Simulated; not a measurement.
# Tl2S3: a trial structure relaxed

Where does Tl2S3 go from the start given, tetradymite type (R-3m, No. 166)?

Method: DFT PBE, scalar-relativistic, plane waves, PAW.

## 1. The system as given

The structure is trigonal, space group R-3m (No. 166). Conventional cell: a = 3.943 Å, b = 3.943 Å, c = 27.416 Å, α = 90.00°, β = 90.00°, γ = 120.00°. Around Tl (site symmetry 3m) lie 6 S at 2.76 to 2.92 Å. Around S (site symmetry -3m) lie 6 Tl at 2.92 Å. S (site symmetry 3m) has 3 Tl at 2.76 Å as nearest neighbours.

Coordinates:

```
CELL_PARAMETERS angstrom
1.97144 1.13821 9.13860
-1.97144 1.13821 9.13860
0.00000 -2.27642 9.13860
ATOMIC_POSITIONS crystal
Tl 0.40000 0.40000 0.40000
Tl 0.60000 0.60000 0.60000
S 0.00000 0.00000 0.00000
S 0.20950 0.20950 0.20950
S 0.79050 0.79050 0.79050
```

## 2. Probe: one point at the start

Contents of input.yaml:

```yaml
crystal:
  lattice:
    - [1.9714355904, 1.1382088688, 9.1386039832]
    - [-1.9714355904, 1.1382088688, 9.1386039832]
    - [0.0, -2.2764177375, 9.1386039832]
  atoms:
    - { symbol: Tl, position: [0.4, 0.4, 0.4] }
    - { symbol: Tl, position: [0.6, 0.6, 0.6] }
    - { symbol: S, position: [0.0, 0.0, 0.0] }
    - { symbol: S, position: [0.2095, 0.2095, 0.2095] }
    - { symbol: S, position: [0.7905, 0.7905, 0.7905] }
basis:
  ecutwfc: 420
kpoints:
  mp_grid: { grid: [6, 6, 6] }
hamiltonian:
  xc: pbe
scf:
  occupations: { method: gaussian, width: 0.1 }
  lower_state_search: "off"
output:
  forces: true
  stress: true
  eigenvalues: true
```

Run with:

```
> dft run input.yaml --threads 1 --pin off --max-ram 2560MiB --backend cpu --events-out ev --progress --plain --runs-dir out
```

What it wrote (excerpt; [...] marks lines left out):

```text
Warning: RAYON_NUM_THREADS=1 ignored (pool sized by the plan → 1); use --threads N
[...]
Pseudopotentials: kind: paw
Pseudopotential: Tl, paw, valence charge 13, recommended cutoff 420 eV (normal), Tl.paw
Pseudopotential: S, paw, valence charge 6, recommended cutoff 420 eV (normal), S.paw
Functional definition: PBE
[...]
Crystal: 5 atoms, lattice volume = 123.037 Å³
Basis set: ecut = 420 eV, 2461 PW (Γ), FFT grids on a1−a3, a2−a3, a3, exchange–correlation on 54×54×128 points (8 copies of the dense FFT grid, shifted against one another)
Bands: 27, of which v1, the nominal top of the filled ones, is band 22 counted from 1 (21 counted from 0)
Symmetry: 12 space group operations
Space group: R-3m (ITA 166), of the structure as read, at distance tolerance 5.0e-5 Å
k-points: 32 of 216
[...]
SCF iter   1: F=—  HF=-25594.200798 eV  |F-HF|=—  |Δ(HF+E_count)|=         —  Δρ=2.46e-3  dr2=2.57e-2  ethr=1.77e-3  ⟨swp⟩=5.4  Hψ=3785  notcnv=0
[...]
SCF iter   6: F=-25594.196923 eV  HF=-25594.196923 eV  |F-HF|=3.73e-8  |Δ(HF+E_count)|=   4.79e-7  Δρ=4.23e-6  dr2=3.53e-8  ethr=2.27e-10  ⟨swp⟩=7.0  Hψ=4062  notcnv=0
[...]
SCF converged after 6 iterations
Free energy (F): -25594.196923 eV
[...]
E sigma→0 (E₀):  -25594.192143 eV
Entropy (-TS):   -0.009560 eV (-1.912 meV/atom)
Fermi energy:    6.563211 eV
[...]
--- Forces (eV/Å), atoms counted from 1 ---
  atom   1  Tl     0.00000000     0.00000000     0.89147448
  atom   2  Tl    -0.00000000    -0.00000000    -0.89147448
  atom   3  S     -0.00000000     0.00000000     0.00000000
  atom   4  S      0.00000000     0.00000000     0.96302647
  atom   5  S      0.00000000    -0.00000000    -0.96302647
[...]
--- Stress (GPa, compression-positive) ---
       -1.055404       0.000000       0.000000
        0.000000      -1.055404      -0.000000
        0.000000      -0.000000      -5.241787
  P = ⅓ Tr σ = -2.4509 GPa (-24.509 kbar)
--- Band table (eV; the first three rows and the last of 32) ---
  k-point 0: bands = ["-6.3548", "-5.4761", "-5.1527", "-4.2244", "-4.2244", "-4.1854", "-4.1854", "-4.1460", "-4.0981", "-4.0580", "-4.0580", "-4.0271", "-4.0271", "0.7837", "1.9509", "5.4980", "5.4980", "5.8854", "5.9471", "5.9471", "6.3407", "6.5267", "6.5267", "9.1467", "10.0024", [...]
[...]
```

Run time: 5.4 s. Hardware: 1 thread of Arm Neoverse V1, shared host; peak memory 0.38 GiB.

The probe gives pressure -2.5 GPa, largest force 0.96 eV/Å, gap on this mesh none (metal). Stress or forces are large, so a loose relaxation on a coarse mesh comes first.

## 3. A loose first relaxation

input.yaml: that of step 2 with these lines changed.

```diff
@@ -24 +24,6 @@
   eigenvalues: true
+relax:
+  adjacent_minimum: "off"
+  f_tol: 0.04
+  max_steps: 70
+  cell: { stress_tol: 0.4 }
```

Run with:

```
> dft run input.yaml --threads 1 --pin off --max-ram 2560MiB --backend cpu --events-out ev --progress --plain --runs-dir out
```

What it wrote:

```text
Warning: RAYON_NUM_THREADS=1 ignored (pool sized by the plan → 1); use --threads N
basis.fft_grid_basis auto: the FFT boxes are laid along the combinations [[1, 0, -1], [0, 1, -1], [0, 0, 1]] of the cell's own vectors, 3.943, 3.943 and 9.418 Å long. The dense box has 27×27×64 points. Along the cell's own vectors, as sized, it would have 64×64×64, 5.62 times as many. Of the 12 symmetry operations that the crystal satisfies within crystal.symmetry.tolerance (time reversal apart; of a slab, those that keep its plane) the dense box along the cell's own vectors carries 12, and the one as laid loses 8 of those. basis.fft_grid_basis: typed keeps the cell's own vectors: state it where this run's energies or levels are differenced outside the engine with another run's, or held beside a run that keeps those vectors.
Engine: dft, aarch64-unknown-linux-gnu
[... 4 set-up lines as earlier in the session ...]
  parameter kappa = 0.804
  parameter beta = 0.06672455060314922
  exchange = pbe_x(kappa = kappa, mu = beta*pi^2/3)
  correlation = pbe_c(beta = beta)
Crystal: 5 atoms, lattice volume = 123.037 Å³
Basis set: ecut = 420 eV, 2461 PW (Γ), FFT grids on a1−a3, a2−a3, a3, exchange–correlation on 54×54×128 points (8 copies of the dense FFT grid, shifted against one another)
Bands: 27, of which v1, the nominal top of the filled ones, is band 22 counted from 1 (21 counted from 0)
[... 2 set-up lines as earlier in the session ...]
k-points: 32 of 216
Non-local potential: Tl, projectors of the file, l = 0: 2, l = 1: 2, l = 2: 2, l = 3: 1
Non-local potential: S, projectors of the file, l = 0: 2, l = 1: 2, l = 2: 2
PAW form: soft (Blöchl's): semilocal exchange-correlation on the pseudo side does not see the compensation charge
PAW one-centre angular grid: Tl, 590 points (default); XC on 64 Gauss nodes
PAW one-centre angular grid: S, 110 points (default); XC on 64 Gauss nodes
Initial density: superposition of atomic densities (neutral atoms: chi_scale 0, normalization atom), corrected by the library's trained network
Initial wavefunctions: pseudopotential atomic-orbital guess
Functional: x = pbe(κ = 0.804, μ = 0.2195149727645171), c = pbe(β = 0.06672455060314922)
SCF iter   1: F=—  HF=-25594.200798 eV  |F-HF|=—  |Δ(HF+E_count)|=         —  Δρ=2.46e-3  dr2=2.57e-2  ethr=1.77e-3  ⟨swp⟩=5.4  Hψ=3783  notcnv=0
preconditioner: auto → Resta (q_TF=auto, 2.299 Å⁻¹)  ε∞=5.1  [insulator: Δε(μ)=0.153 eV  Ē_g=11.000 eV  σ=0.100 eV  W_gap=0.52  n_scr=30 (ndim 8)  ℏωp=22.2 eV  f_vac=0.006  D(μ)=1.83/eV (n_scr^D=4)  ε∞_Penn≈5.1]
SCF iter   2: F=—  HF=-25594.197532 eV  |F-HF|=—  |Δ(HF+E_count)|=   3.27e-3  Δρ=1.27e-3  dr2=6.96e-3  ethr=5.84e-5  ⟨swp⟩=1.1  Hψ=1124  notcnv=0
SCF iter   3: F=—  HF=-25594.196833 eV  |F-HF|=—  |Δ(HF+E_count)|=   6.99e-4  Δρ=1.91e-4  dr2=6.18e-5  ethr=1.58e-5  ⟨swp⟩=2.2  Hψ=1049  notcnv=0
SCF iter   4: F=—  HF=-25594.196921 eV  |F-HF|=—  |Δ(HF+E_count)|=   8.76e-5  Δρ=5.02e-5  dr2=7.41e-6  ethr=1.40e-7  ⟨swp⟩=2.1  Hψ=1525  notcnv=0
SCF iter   5: F=—  HF=-25594.196923 eV  |F-HF|=—  |Δ(HF+E_count)|=   1.76e-6  Δρ=1.55e-5  dr2=5.21e-7  ethr=1.68e-8  ⟨swp⟩=2.2  Hψ=1198  notcnv=0
SCF iter   6: F=-25594.196923 eV  HF=-25594.196923 eV  |F-HF|=3.73e-8  |Δ(HF+E_count)|=   4.79e-7  Δρ=4.23e-6  dr2=3.53e-8  ethr=2.27e-10  ⟨swp⟩=7.0  Hψ=4061  notcnv=0
SCF 1 converged in 6 iterations: F = -25594.196923 eV  dr2 = 3.53e-8
relax step   1: F+E_penalty+E_count = -25594.19692313 eV  Δ(F+E_penalty+E_count) = +0.000e0 eV  max|allowed force component| = 9.630e-1 eV/Å  Δτ_max = 0.0000 Å  P = -2.451 GPa  Ω = 123.037 Å³  (6 SCF iters, dr2 threshold 1.00e-7 eV, accepted)
Crystal: 5 atoms, lattice volume = 120.050 Å³
Basis set: ecut = 420 eV, 2357 PW (Γ), FFT grids on a1−a3, a2−a3, a3, exchange–correlation on 54×54×128 points (8 copies of the dense FFT grid, shifted against one another)
Initial density: handed on by an earlier stage of this run
Initial wavefunctions: those handed on with the density
iter 1 solved again at ethr=4.51e-4 eV; its pass at ethr=3.10e-3 eV (dr2=1.98e-1 eV) is discarded
SCF iter   1: F=—  HF=-25594.542571 eV  |F-HF|=—  |Δ(HF+E_count)|=         —  Δρ=1.10e-2  dr2=2.01e-1  ethr=4.51e-4  ⟨swp⟩=1.0  Hψ=5358  notcnv=0
preconditioner: auto → Kerker (q_TF=auto, 2.308 Å⁻¹)  [metal: Δε(μ)=0.038 eV  Ē_g=11.295 eV  σ=0.100 eV  W_gap=0.21  n_scr=30 (ndim 8)  ℏωp=22.5 eV  f_vac=0.005  D(μ)=0.63/eV (n_scr^D=2)]
SCF iter   2: F=—  HF=-25594.500829 eV  |F-HF|=—  |Δ(HF+E_count)|=   4.17e-2  Δρ=5.30e-3  dr2=4.49e-2  ethr=4.51e-4  ⟨swp⟩=1.1  Hψ=899  notcnv=0
preconditioner: auto → Resta (q_TF=auto, 2.308 Å⁻¹)  ε∞=4.9  [insulator: Δε(μ)=0.175 eV  Ē_g=11.314 eV  σ=0.100 eV  W_gap=0.52  n_scr=30 (ndim 8)  ℏωp=22.5 eV  f_vac=0.005  D(μ)=0.61/eV (n_scr^D=2)  ε∞_Penn≈4.9]
SCF iter   3: F=—  HF=-25594.489913 eV  |F-HF|=—  |Δ(HF+E_count)|=   1.09e-2  Δρ=9.78e-4  dr2=1.77e-3  ethr=1.02e-4  ⟨swp⟩=3.0  Hψ=1624  notcnv=0
SCF iter   4: F=—  HF=-25594.490090 eV  |F-HF|=—  |Δ(HF+E_count)|=   1.77e-4  Δρ=2.67e-4  dr2=9.50e-5  ethr=4.02e-6  ⟨swp⟩=2.3  Hψ=1366  notcnv=0
SCF iter   5: F=—  HF=-25594.490164 eV  |F-HF|=—  |Δ(HF+E_count)|=   7.41e-5  Δρ=7.64e-5  dr2=7.52e-6  ethr=2.16e-7  ⟨swp⟩=2.9  Hψ=1698  notcnv=0
SCF iter   6: F=-25594.490177 eV  HF=-25594.490176 eV  |F-HF|=4.32e-7  |Δ(HF+E_count)|=   1.21e-5  Δρ=1.50e-5  dr2=3.45e-7  ethr=1.14e-9  ⟨swp⟩=4.3  Hψ=4198  notcnv=0
SCF 2 converged in 6 iterations: F = -25594.490177 eV  dr2 = 3.45e-7
relax step   2: F+E_penalty+E_count = -25594.49017665 eV  Δ(F+E_penalty+E_count) = -2.933e-1 eV  max|allowed force component| = 2.433e-1 eV/Å  Δτ_max = 0.1457 Å  P = +0.585 GPa  Ω = 120.050 Å³  energy of the carried Pulay correction = +5.697e-4 eV  (6 SCF iters, dr2 threshold 5.00e-7 eV, accepted)
Crystal: 5 atoms, lattice volume = 124.096 Å³
Basis set: ecut = 420 eV, 2429 PW (Γ), FFT grids on a1−a3, a2−a3, a3, exchange–correlation on 54×54×128 points (8 copies of the dense FFT grid, shifted against one another)
iter 1 solved again at ethr=1.05e-4 eV; its pass at ethr=3.10e-3 eV (dr2=4.62e-2 eV) is discarded
SCF iter   1: F=—  HF=-25594.505977 eV  |F-HF|=—  |Δ(HF+E_count)|=         —  Δρ=7.70e-3  dr2=4.64e-2  ethr=1.05e-4  ⟨swp⟩=1.1  Hψ=4872  notcnv=0
preconditioner: auto → LDOS  [insulator: Δε(μ)=0.130 eV  Ē_g=11.293 eV  σ=0.100 eV  W_gap=0.56  n_scr=30 (ndim 8)  ℏωp=22.1 eV  f_vac=0.023  D(μ)=0.62/eV (n_scr^D=2)  ε∞_Penn≈4.8  β→1.0]
SCF iter   2: F=—  HF=-25594.506886 eV  |F-HF|=—  |Δ(HF+E_count)|=   9.09e-4  Δρ=5.05e-3  dr2=4.58e-2  ethr=1.05e-4  ⟨swp⟩=2.1  Hψ=1722  notcnv=0
SCF iter   3: F=—  HF=-25594.491700 eV  |F-HF|=—  |Δ(HF+E_count)|=   1.52e-2  Δρ=7.70e-4  dr2=2.69e-3  ethr=1.04e-4  ⟨swp⟩=2.2  Hψ=1490  notcnv=0  defer=1
SCF iter   4: F=—  HF=-25594.491341 eV  |F-HF|=—  |Δ(HF+E_count)|=   3.59e-4  Δρ=3.05e-4  dr2=4.71e-4  ethr=6.12e-6  ⟨swp⟩=2.0  Hψ=1434  notcnv=0  defer=1
SCF iter   5: F=—  HF=-25594.491354 eV  |F-HF|=—  |Δ(HF+E_count)|=   1.31e-5  Δρ=7.82e-5  dr2=1.13e-5  ethr=1.07e-6  ⟨swp⟩=2.0  Hψ=1038  notcnv=0  defer=1
SCF iter   6: F=—  HF=-25594.491357 eV  |F-HF|=—  |Δ(HF+E_count)|=   2.73e-6  Δρ=2.06e-5  dr2=6.15e-7  ethr=2.56e-8  ⟨swp⟩=2.6  Hψ=1501  notcnv=0  defer=1
SCF iter   7: F=-25594.491357 eV  HF=-25594.491357 eV  |F-HF|=1.38e-8  |Δ(HF+E_count)|=   1.83e-7  Δρ=4.85e-6  dr2=2.50e-8  ethr=1.14e-9  ⟨swp⟩=5.4  Hψ=3735  notcnv=0
SCF 3 converged in 7 iterations: F = -25594.491357 eV  dr2 = 2.50e-8
relax step   3: F+E_penalty+E_count = -25594.49135708 eV  Δ(F+E_penalty+E_count) = -1.180e-3 eV  max|allowed force component| = 1.680e-1 eV/Å  Δτ_max = 0.1205 Å  P = +0.026 GPa  Ω = 124.096 Å³  energy of the carried Pulay correction = -1.988e-4 eV  (7 SCF iters, dr2 threshold 5.00e-7 eV, accepted)
Crystal: 5 atoms, lattice volume = 123.095 Å³
iter 1 solved again at ethr=1.80e-5 eV; its pass at ethr=3.10e-3 eV (dr2=7.91e-3 eV) is discarded
SCF iter   1: F=—  HF=-25594.506188 eV  |F-HF|=—  |Δ(HF+E_count)|=         —  Δρ=3.06e-3  dr2=7.98e-3  ethr=1.80e-5  ⟨swp⟩=1.1  Hψ=4659  notcnv=0
preconditioner: auto → LDOS  [metal: Δε(μ)=0.067 eV  Ē_g=11.291 eV  σ=0.100 eV  W_gap=0.35  n_scr=30 (ndim 8)  ℏωp=22.2 eV  f_vac=0.012  D(μ)=0.66/eV (n_scr^D=2)  β→1.0]
SCF iter   2: F=—  HF=-25594.506172 eV  |F-HF|=—  |Δ(HF+E_count)|=   1.58e-5  Δρ=2.00e-3  dr2=6.63e-3  ethr=1.80e-5  ⟨swp⟩=2.0  Hψ=1569  notcnv=0
SCF iter   3: F=—  HF=-25594.503719 eV  |F-HF|=—  |Δ(HF+E_count)|=   2.45e-3  Δρ=2.74e-4  dr2=1.37e-4  ethr=1.51e-5  ⟨swp⟩=2.1  Hψ=1526  notcnv=0
SCF iter   4: F=—  HF=-25594.503698 eV  |F-HF|=—  |Δ(HF+E_count)|=   2.15e-5  Δρ=8.29e-5  dr2=3.48e-5  ethr=3.11e-7  ⟨swp⟩=2.0  Hψ=1546  notcnv=0
SCF iter   5: F=—  HF=-25594.503694 eV  |F-HF|=—  |Δ(HF+E_count)|=   3.85e-6  Δρ=2.85e-5  dr2=1.88e-6  ethr=7.91e-8  ⟨swp⟩=2.1  Hψ=1090  notcnv=0
SCF iter   6: F=-25594.503694 eV  HF=-25594.503694 eV  |F-HF|=3.99e-8  |Δ(HF+E_count)|=   1.05e-7  Δρ=8.30e-6  dr2=1.14e-7  ethr=1.14e-9  ⟨swp⟩=5.1  Hψ=3845  notcnv=0
SCF 4 converged in 6 iterations: F = -25594.503694 eV  dr2 = 1.14e-7
relax step   4: F+E_penalty+E_count = -25594.50369397 eV  Δ(F+E_penalty+E_count) = -1.234e-2 eV  max|allowed force component| = 3.967e-2 eV/Å  Δτ_max = 0.0551 Å  P = -0.129 GPa  Ω = 123.095 Å³  energy of the carried Pulay correction = -1.086e-5 eV  (6 SCF iters, dr2 threshold 5.00e-7 eV, accepted)
Initial wavefunctions: pseudopotential atomic-orbital guess (no wavefunctions were taken with the density)
iter 1 solved again at ethr=7.16e-8 eV; its pass at ethr=3.10e-3 eV (dr2=3.15e-5 eV) is discarded
SCF iter   1: F=—  HF=-25594.503762 eV  |F-HF|=—  |Δ(HF+E_count)|=         —  Δρ=3.94e-5  dr2=3.23e-7  ethr=7.16e-8  ⟨swp⟩=3.3  Hψ=6249  notcnv=0
preconditioner: auto → LDOS  [metal: Δε(μ)=0.079 eV  Ē_g=11.284 eV  σ=0.100 eV  W_gap=0.40  n_scr=30 (ndim 8)  ℏωp=22.2 eV  f_vac=0.013  D(μ)=0.65/eV (n_scr^D=2)  β→1.0]
SCF iter   2: F=—  HF=-25594.503757 eV  |F-HF|=—  |Δ(HF+E_count)|=   5.36e-6  Δρ=5.82e-6  dr2=1.08e-7  ethr=7.34e-10  ⟨swp⟩=2.0  Hψ=1570  notcnv=0
SCF iter   3: F=—  HF=-25594.503757 eV  |F-HF|=—  |Δ(HF+E_count)|=   1.32e-8  Δρ=3.38e-6  dr2=6.79e-8  ethr=2.45e-10  ⟨swp⟩=2.5  Hψ=1497  notcnv=0
SCF iter   4: F=—  HF=-25594.503757 eV  |F-HF|=—  |Δ(HF+E_count)|=   6.94e-9  Δρ=1.63e-6  dr2=8.47e-9  ethr=1.54e-10  ⟨swp⟩=1.8  Hψ=905  notcnv=0
SCF iter   5: F=-25594.503757 eV  HF=-25594.503757 eV  |F-HF|=4.69e-10  |Δ(HF+E_count)|=   1.88e-9  Δρ=3.73e-7  dr2=5.81e-10  ethr=7.27e-12  ⟨swp⟩=4.6  Hψ=3352  notcnv=0
SCF 5 converged in 5 iterations: F = -25594.503757 eV  dr2 = 5.81e-10
relax step   5: F+E_penalty+E_count = -25594.50375683 eV  Δ(F+E_penalty+E_count) = -6.286e-5 eV  max|allowed force component| = 3.978e-2 eV/Å  Δτ_max = 0.0000 Å  P = -0.127 GPa  Ω = 123.095 Å³  stress off target by 2.51e-1 GPa  SCF on the basis re-selected at this cell (its energy is not comparable with the rows above)  (5 SCF iters)
basis re-selected at this cell: Δ(F+E_penalty+E_count) = -6.286e-5 eV, ΔP = +0.002 GPa vs the last step (what re-selecting the basis moved, of the pressure what is left beyond the Pulay correction that the steps carried, after the strain that the cell walked since its last selection, with what the two solves' SCF thresholds leave and, on support functions, any second-order correction that the steps lacked; it is no measure of the basis error at this ecutwfc). This SCF's stress stands 2.51e-1 GPa from its target on what of the cell is left free (relax.cell.stress_tol is 4.00e-1 GPa) and its largest allowed force component is 3.98e-2 eV/Å (relax.f_tol is 4.00e-2 eV/Å): within both
SCF converged after 5 iterations
Free energy (F): -25594.503757 eV
Harris-Foulkes:  -25594.503757 eV  (|F-HF|=4.69e-10)
Internal energy: -25594.500508 eV  (E = F + TS)
E sigma→0 (E₀):  -25594.502133 eV
Entropy (-TS):   -0.003249 eV (-0.650 meV/atom)
Fermi energy:    6.462727 eV
--- Per-component energies (eV) ---
  E_band       = -43.373594
  E_kinetic    = 990.309009
  E_local      = -2577.983255  (includes V_loc(G=0)·N_el)
  E_nonlocal   = 722.512851
  E_hartree    = 969.372104
  E_xc         = -744.927596
  E_vxc        = -537.223487  (∫ρ·V_xc dr)
  E_paw        = -22141.802674  (= ΣΔE_a)
  E_vpaw       = -579.733215  (= ΣTr[D̂ρ^β])
  E_aug_tail   = 0.000074  (compensation charges beyond the density's cutoff)
  E_ewald      = -2811.981021
  E_smearing   = -0.003249  (= −TS)
  E_closure    = 0.000000  (closes the sum)
  Σ components = -25594.503757   (vs F -25594.503757, Δ=0.00e0)
--- Forces (eV/Å), atoms counted from 1 ---
  atom   1  Tl     0.00000000     0.00000000     0.03977763
  atom   2  Tl     0.00000000    -0.00000000    -0.03977763
  atom   3  S      0.00000000     0.00000000    -0.00000000
  atom   4  S     -0.00000000     0.00000000     0.03185808
  atom   5  S      0.00000000    -0.00000000    -0.03185808
  max |Σ_I F_I| component: 1.16e-18 eV/Å
--- Stress (GPa, compression-positive) ---
       -0.251195       0.000000       0.000000
        0.000000      -0.251195       0.000000
        0.000000       0.000000       0.121833
  P = ⅓ Tr σ = -0.1269 GPa (-1.269 kbar)
--- Band table (eV; the first three rows and the last of 32) ---
  k-point 0: bands = ["-6.4611", "-5.7809", "-5.2911", "-4.3713", "-4.3713", "-4.3338", "-4.3338", "-4.1828", "-4.1454", "-4.1454", "-4.1137", "-4.1129", "-4.1129", "1.2405", "2.4303", "5.5092", "5.5092", "5.6937", "5.6937", "6.1702", "6.1702", "6.2317", "6.5270", "8.6878", "9.8173", "11.7447", "11.7447"]
  k-point 1: bands = ["-6.2603", "-5.7819", "-5.4882", "-4.3392", "-4.3039", "-4.2834", "-4.2367", "-4.1784", "-4.1520", "-4.1388", "-4.1040", "-3.9871", "-3.8664", "1.2326", "2.1181", "4.5589", "4.6684", "5.0359", "5.2615", "5.7131", "6.0204", "6.4480", "7.8136", "8.2144", "10.6871", "11.6772", "12.1266"]
  k-point 2: bands = ["-5.9629", "-5.8623", "-5.4619", "-4.3082", "-4.2640", "-4.2503", "-4.2039", "-4.1509", "-4.1003", "-4.0855", "-4.0657", "-3.6443", "-3.2609", "0.6890", "1.4490", "3.1389", "4.3061", "4.5250", "4.7016", "5.0512", "6.1577", "6.2305", "6.9668", "8.6489", "10.7294", "11.9725", "12.5804"]
  k-point 31: bands = ["-6.2856", "-6.1248", "-5.1062", "-4.3715", "-4.3715", "-4.3336", "-4.3336", "-4.1822", "-4.1463", "-4.1463", "-4.1119", "-4.1119", "-4.1024", "0.9008", "3.0868", "5.0997", "5.4350", "5.4350", "5.9296", "5.9296", "5.9969", "5.9969", "7.9852", "7.9939", "9.7219", "11.9550", "11.9550"]
--- Relaxed structure (4 steps of the walk, 4 accepted, 1 SCFs on fresh bases) ---
  F+E_penalty+E_count = -25594.50375683 eV   max|allowed force component| = 3.978e-2 eV/Å   (the final SCF, on the basis selected at the relaxed cell)
  cell:  # Å, volume = 123.0946 Å³
    - [2.001097104896376, 1.155333952202687, 8.873851308815933]
    - [-2.001097104896376, 1.155333952202687, 8.873851308815933]
    - [-1.958496920556814e-32, -2.3106679043568223, 8.873851308822255]
  atoms:
    - { symbol: Tl, position: [0.40127257903075997, 0.40127257903075997, 0.40127257903075997] }
    - { symbol: Tl, position: [0.5987274209692398, 0.5987274209692398, 0.5987274209692398] }
    - { symbol: S, position: [-6.074357892435022e-19, -6.074357892435052e-19, -6.074357892457568e-19] }
    - { symbol: S, position: [0.21720089282200697, 0.21720089282200697, 0.21720089282200697] }
    - { symbol: S, position: [0.7827991071779925, 0.7827991071779925, 0.7827991071779927] }
```

Wall time 32 s (1 thread of Arm Neoverse V1, shared host); peak memory 0.41 GiB.

The steps of the relaxation:

| step | E - E(step 1) (eV/cell) | largest force component (eV/Å) | pressure (GPa) | volume (Å³) |
| --- | --- | --- | --- | --- |
| 1 | 0.0000 | 0.9630 | -2.45 | 123.04 |
| 2 | -0.2933 | 0.2433 | 0.59 | 120.05 |
| 3 | -0.2944 | 0.1680 | 0.03 | 124.10 |
| 4 | -0.3068 | 0.0397 | -0.13 | 123.09 |
| 5 | -0.3068 | 0.0398 | -0.13 | 123.09 |

Step 1 is the start. Step 5 repeats the geometry before it on a plane-wave basis chosen anew for that cell, so its energy need not be comparable with the rows above.

Lengths and angles in the start's conventional setting:

|  | before | after | change |
| --- | --- | --- | --- |
| a (Å) | 3.943 | 4.002 | +1.5 % |
| b (Å) | 3.943 | 4.002 | +1.5 % |
| c (Å) | 27.416 | 26.622 | -2.9 % |
| volume (Å³/atom) | 24.61 | 24.62 | 0.0 % |
| shortest distance (Å) | 2.764 | 2.643 | -4.4 % |
| space group (0.01 Å) | R-3m | R-3m | same |

The run keeps the 12 symmetry operations of the start, so it could not have lowered the symmetry.

[end of part 1 of 2]
